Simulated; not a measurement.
# C3H6S3 (1,3,5-trithiane) at B3LYP/6-31G(d) (spherical functions)

Aim: the electronic atomisation energy of C3H6S3 (1,3,5-trithiane) at B3LYP/6-31G* (spherical functions), from 4 runs. 

The calculation is run with an electronic-structure code.

44 further runs of the same task are left out: 44 set aside as unsound or not needed. Runs told in other sessions of the task aren't counted.

### Step 1. The structure to begin with

C3H6S3: 12 atoms, total charge 0, spin state singlet. As SMILES, `C1SCSCS1`. The coordinates come from a PBE0-D4/def2-TZVP relaxation. This is one conformer, not always the lowest.

Bond lengths: C1–S2 1.799 Å, S2–C3 1.799 Å, C3–S4 1.799 Å, S4–C5 1.799 Å, C1–S6 1.799 Å, C5–S6 1.799 Å, C1–H7 1.090 Å, C1–H8 1.094 Å, C3–H9 1.094 Å, C3–H10 1.090 Å, C5–H11 1.090 Å, C5–H12 1.094 Å. Some angles: C1–S2–C3 98.7°, S2–C1–S6 116.3°, S2–C3–S4 116.3°, C3–S4–C5 98.7°, S4–C5–S6 116.3°, C1–S6–C5 98.7°, S2–C1–H7 106.4°, S2–C1–H8 109.7°, S6–C1–H7 106.4°, S6–C1–H8 109.7°.

### Step 2. A single-point energy at B3LYP/6-31G(d) (spherical functions)

The input, in.yaml:

```yaml
basis:
  gaussian: {orbitals: 6-31G_st_-spherical.json}
crystal:
  periodic: [false, false, false]
  atoms:
    - symbol: C
      position_ang: [-1.362140, -0.696780, 0.380560]
    - symbol: S
      position_ang: [-0.934790, -0.946510, -1.349450]
    - symbol: C
      position_ang: [0.801340, -0.480180, -1.270060]
    - symbol: S
      position_ang: [1.146280, 1.238160, -0.862370]
    - symbol: C
      position_ang: [0.496640, 1.254550, 0.815590]
    - symbol: S
      position_ang: [-1.275890, 0.995650, 0.985620]
    - symbol: H
      position_ang: [-2.401310, -1.008780, 0.488250]
    - symbol: H
      position_ang: [-0.746540, -1.345630, 1.010120]
    - symbol: H
      position_ang: [1.328610, -1.137870, -0.573110]
    - symbol: H
      position_ang: [1.210010, -0.647210, -2.267000]
    - symbol: H
      position_ang: [0.701390, 2.248450, 1.214380]
    - symbol: H
      position_ang: [1.036410, 0.526140, 1.427480]
hamiltonian: {xc: {name: B3LYP}}
accuracy: high
output: {orbitals: {seedname: orbitals}}
```

The basis set 6-31G* is read from a file made from the Basis Set Exchange's data (not shown).

Run with:

```sh
$ dft run in.yaml --threads 1 --pin off --max-ram 3480MiB --events-out events.jsonl --progress --plain --runs-dir runs
```

What it wrote:

```text
Warning: RAYON_NUM_THREADS=1 ignored (pool sized by the plan → 1); use --threads N
Functional definition: B3LYP
  name "B3LYP"
  parameter a0 = 0.2
  parameter ax = 0.72
  parameter ac = 0.81
  exchange = (1 - a0 - ax)*slater_x + ax*b88_x + a0*exact_x
  correlation = (1 - ac)*vwn_rpa_c + ac*lyp_c
2641 factors; integrals over basis functions are off by at most 3.4e-9 eV
mean field evaluation 1: about -35709.5726 eV, gradient 4.3e1 eV
mean field evaluation 2: about -35706.4809 eV, gradient 5.5e1 eV
mean field evaluation 4: about -35713.9415 eV, gradient 5.9e-1 eV
mean field evaluation 8: about -35714.2544 eV, gradient 1.1e-1 eV
mean field evaluation 16: about -35714.2544 eV, gradient 1.8e-5 eV
mean field -35714.25444324 eV, -1312.4746427979 hartree, gradient 3.1e-8 eV, S^2 0.000000; 0 other end points of the search recorded, 0 dependent functions left out
reference -35714.25448184 eV, -1312.4746442164 hartree; 36, 36 occupied and 72, 72 virtual orbitals, 2641 factors
Total energy: -35714.25448184 eV, -1312.4746442164 hartree
```

Wall time 20 s (1 thread of Arm Neoverse V2, shared host); peak memory 0.5 GiB.

### Step 3. The C atom

The input, in.yaml:

```yaml
crystal:
  periodic: [false, false, false]
  atoms:
    - {symbol: C, position_ang: [0.000000, 0.000000, 0.000000]}
basis:
  gaussian:
    orbitals: 6-31G_st_-spherical.json
total_charge: 0
hamiltonian:
  xc: {name: B3LYP}
accuracy: high
magnetization:
  spin_polarized: true
  initial_magnetization: 2
```

The basis set 6-31G* is read from a file made from the Basis Set Exchange's data (not shown).

Run the same way, it converges to -37.84469 Eh (log not shown).

### Step 4. The H atom

The input, input.yaml:

```yaml
crystal:
  periodic: [false, false, false]
  atoms:
    - {symbol: H, position_ang: [0.000000, 0.000000, 0.000000]}
basis:
  gaussian:
    orbitals: "6-31G*"
magnetization:
  spin_polarized: true
  initial_magnetization: 1
hamiltonian:
  xc: {name: B3LYP}
accuracy: high
```

Run the same way, it converges to -0.50027 Eh (log not shown).

### Step 5. The S atom, same level

The input, in.yaml:

```yaml
crystal:
  periodic: [false, false, false]
  atoms:
    - {symbol: S, position_ang: [0.000000, 0.000000, 0.000000]}
basis:
  gaussian: {orbitals: 6-31G_st_-spherical.json}
accuracy: high
magnetization: {spin_polarized: true, initial_magnetization: 2}
hamiltonian: {xc: {name: B3LYP}}
```

The basis set 6-31G* is read from a file made from the Basis Set Exchange's data (not shown).

Run the same way, it converges to -398.10192 Eh (log not shown).

### Step 6. Results

Level: B3LYP/6-31G* (spherical functions).

```
                     quantity           value
       molecule: total energy  -1312.47464 Eh
        molecule: HOMO energy        -6.22 eV
        molecule: LUMO energy         0.25 eV
      molecule: HOMO–LUMO gap         6.46 eV
         C atom: total energy    -37.84469 Eh
                 C atom: ⟨S²⟩           2.002
         H atom: total energy     -0.50027 Eh
                 H atom: ⟨S²⟩           0.750
         S atom: total energy   -398.10192 Eh
                 S atom: ⟨S²⟩           2.002
electronic atomisation energy       44.441 eV
```

What this shows: Taking the molecule apart into free atoms costs 44.44 eV (1025 kcal/mol), before zero-point energy and without spin-orbit coupling.
